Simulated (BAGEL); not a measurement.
# HF/def2-SVPD (density fitting with qzvpp-jkfit) run of CH3BrMg (MgMeBr)

What is the vertical ionisation energy of CH3BrMg (MgMeBr) at HF/def2-SVPD (density fitting with qzvpp-jkfit)? 

The calculation is run with BAGEL 1.2.2.

7 further runs of the same task are left out: 6 that didn't finish, 1 set aside as unsound or not needed. Runs told in other sessions of the task aren't counted.

### 1 The structure to begin with

CH3BrMg: 6 atoms, total charge 0, spin state singlet. As SMILES, `[CH3][Mg][Br]`. The shape comes from GFN2-xTB, which is rough for such elements, and wasn't checked as a minimum.

Bond lengths: Mg1–C2 2.083 Å, Mg1–Br6 2.378 Å, C2–H3 1.086 Å, C2–H4 1.086 Å, C2–H5 1.087 Å. Angles: C2–Mg1–Br6 178.2°, Mg1–C2–H3 111.3°, Mg1–C2–H4 111.1°, Mg1–C2–H5 111.1°, H3–C2–H4 107.7°, H3–C2–H5 107.7°, H4–C2–H5 107.7°.

### 2 The energy at HF/def2-SVPD (density fitting with qzvpp-jkfit)

Input file hf.json:

```json
{ "bagel": [

{
  "title": "molecule",
  "basis": "def2-svpd.json",
  "df_basis": "qzvpp-jkfit",
  "angstrom": "true",
  "geometry": [
    { "atom": "Mg", "xyz": [   -0.016510,    0.024850,   -1.188380 ] },
    { "atom": "C", "xyz": [    0.002100,    0.001640,    0.894320 ] },
    { "atom": "H", "xyz": [   -0.439360,    0.905900,    1.303710 ] },
    { "atom": "H", "xyz": [    1.016730,   -0.072330,    1.275460 ] },
    { "atom": "H", "xyz": [   -0.559060,   -0.844710,    1.280740 ] },
    { "atom": "Br", "xyz": [   -0.003890,   -0.015350,   -3.565850 ] }
  ]
},
{
  "title": "hf"
},
{
  "title": "print",
  "file": "orbitals.molden",
  "orbitals": "true"
}

]}
```

The basis set def2-SVPD is read from a file made from the Basis Set Exchange's data (not shown).

Launch:

```sh
BAGEL_NUM_THREADS=1 BAGEL hf.json > hf.out
```

Output:

```text
* using 1 threads per process

  ===============================================================
  ===============================================================

  *** Geometry ***

  { "atom" : "Mg", "xyz" : [     -0.031199,      0.046960,     -2.245713 ] },
  { "atom" : "C", "xyz" : [      0.003968,      0.003099,      1.690020 ] },
  { "atom" : "H", "xyz" : [     -0.830270,      1.711903,      2.463655 ] },
  { "atom" : "H", "xyz" : [      1.921341,     -0.136684,      2.410270 ] },
  { "atom" : "H", "xyz" : [     -1.056470,     -1.596271,      2.420248 ] },
  { "atom" : "Br", "xyz" : [     -0.007351,     -0.029007,     -6.738480 ] },

  Number of auxiliary basis functions:      507

  Since a DF basis is specified, we compute 2- and 3-index integrals:
    o Being stored without compression. Storage requirement is 0.046 GB

  Number of basis functions:      106
  Number of electrons      :       56

    * METHOD: MOLECULE                             0.24

  *** RHF ***

  === Nuclear Repulsion ===
   164.6801447744

      * DIIS with orbital gradients will be used.

  === RHF iteration (def2-svpd.json) ===
      0      -2811.17545808          0.01452436           0.10
      1      -2811.28045631          0.00737239           0.10
      2      -2811.30484547          0.00098455           0.09
      3      -2811.30572959          0.00020059           0.10
      4      -2811.30576424          0.00004780           0.11
      5      -2811.30576685          0.00001287           0.10
      6      -2811.30576705          0.00000418           0.10
      7      -2811.30576707          0.00000135           0.10
      8      -2811.30576707          0.00000034           0.10
      9      -2811.30576707          0.00000009           0.09
     10      -2811.30576707          0.00000003           0.09
     11      -2811.30576707          0.00000001           0.09
    * SCF iteration converged.

    * Permanent dipole moment:
           (    0.025079,    -0.055158,    -0.907633) a.u.

    * METHOD: HF                                   1.44

    * METHOD: PRINT                                0.02

  ===============================================================
```

It took 2 s on 1 thread of Arm Neoverse V2, shared host; peak memory 0.15 GiB.

### 3 The doublet cation at the same level

Input file calc.json:

```json
{ "bagel" : [

{
  "title" : "molecule",
  "basis" : "def2-svpd.json",
  "df_basis" : "qzvpp-jkfit",
  "angstrom" : true,
  "geometry" : [
    { "atom" : "Mg", "xyz" : [      -0.016510,       0.024850,      -1.188380 ] },
    { "atom" : "C", "xyz" : [       0.002100,       0.001640,       0.894320 ] },
    { "atom" : "H", "xyz" : [      -0.439360,       0.905900,       1.303710 ] },
    { "atom" : "H", "xyz" : [       1.016730,      -0.072330,       1.275460 ] },
    { "atom" : "H", "xyz" : [      -0.559060,      -0.844710,       1.280740 ] },
    { "atom" : "Br", "xyz" : [      -0.003890,      -0.015350,      -3.565850 ] }
  ]
},

{
  "title" : "uhf",
  "charge" : 1,
  "nopen" : 1
},

{
  "title" : "print",
  "file" : "orbitals.molden",
  "orbitals" : true
}

]}
```

The basis set def2-SVPD is read from a file made from the Basis Set Exchange's data (not shown).

Launch:

```sh
BAGEL_NUM_THREADS=1 BAGEL calc.json > calc.out
```

Output:

```text
* using 1 threads per process

  ===============================================================
  ===============================================================

  *** Geometry ***

  { "atom" : "Mg", "xyz" : [     -0.031199,      0.046960,     -2.245713 ] },
  { "atom" : "C", "xyz" : [      0.003968,      0.003099,      1.690020 ] },
  { "atom" : "H", "xyz" : [     -0.830270,      1.711903,      2.463655 ] },
  { "atom" : "H", "xyz" : [      1.921341,     -0.136684,      2.410270 ] },
  { "atom" : "H", "xyz" : [     -1.056470,     -1.596271,      2.420248 ] },
  { "atom" : "Br", "xyz" : [     -0.007351,     -0.029007,     -6.738480 ] },

  Number of auxiliary basis functions:      507

  Since a DF basis is specified, we compute 2- and 3-index integrals:
    o Being stored without compression. Storage requirement is 0.046 GB

  Number of basis functions:      106
  Number of electrons      :       56

    * METHOD: MOLECULE                             0.24

  *** Open-shell HF ***

  === Nuclear Repulsion ===
   164.6801447744

      * DIIS with orbital gradients will be used.

  === UHF iteration (def2-svpd.json) ===
      0      -2810.88279994          0.01940648           0.19
      1      -2810.96637110          0.00778176           0.19
      2      -2810.97852092          0.00381475           0.24
      3      -2810.98159018          0.00113109           0.19
      4      -2810.98253436          0.00040627           0.19
      5      -2810.98274676          0.00016738           0.19
      6      -2810.98282728          0.00004028           0.19
      7      -2810.98284504          0.00001712           0.19
      8      -2810.98285312          0.00000897           0.19
      9      -2810.98285573          0.00000511           0.19
     10      -2810.98285662          0.00000269           0.19
     11      -2810.98285673          0.00000104           0.19
     12      -2810.98285673          0.00000045           0.19
     13      -2810.98285673          0.00000020           0.19
     14      -2810.98285673          0.00000010           0.21
     15      -2810.98285673          0.00000005           0.19
     16      -2810.98285673          0.00000002           0.19
     17      -2810.98285673          0.00000001           0.19
     18      -2810.98285673          0.00000001           0.19
    * SCF iteration converged.

    * S^2 (UHF) is 0.7576

    * Permanent dipole moment:
           (    0.019970,    -0.073547,    -5.302663) a.u.

    * METHOD: UHF                                  3.93

    * METHOD: PRINT                                0.02

  ===============================================================
```

Wall time 4.5 s (1 thread of Arm Neoverse V2, shared host); peak memory 0.15 GiB.

### 4 Results

Level: HF/def2-SVPD (density fitting with qzvpp-jkfit).

| quantity | value |
| --- | --- |
| singlet CH3BrMg: total energy | -2811.30577 Eh |
| singlet CH3BrMg: dipole moment | 2.31 D |
| singlet CH3BrMg: HOMO energy | -10.38 eV |
| singlet CH3BrMg: LUMO energy | 0.82 eV |
| singlet CH3BrMg: HOMO–LUMO gap | 11.19 eV |
| doublet cation: total energy | -2810.98286 Eh |
| doublet cation: ⟨S²⟩ | 0.758 |
| vertical ionisation energy (to the doublet cation) | 8.787 eV |

What this shows: Removing an electron at fixed nuclei costs 8.79 eV (848 kJ/mol). −ε(HOMO) before ionisation, 10.38 eV, is 1.59 eV above this ionisation energy.
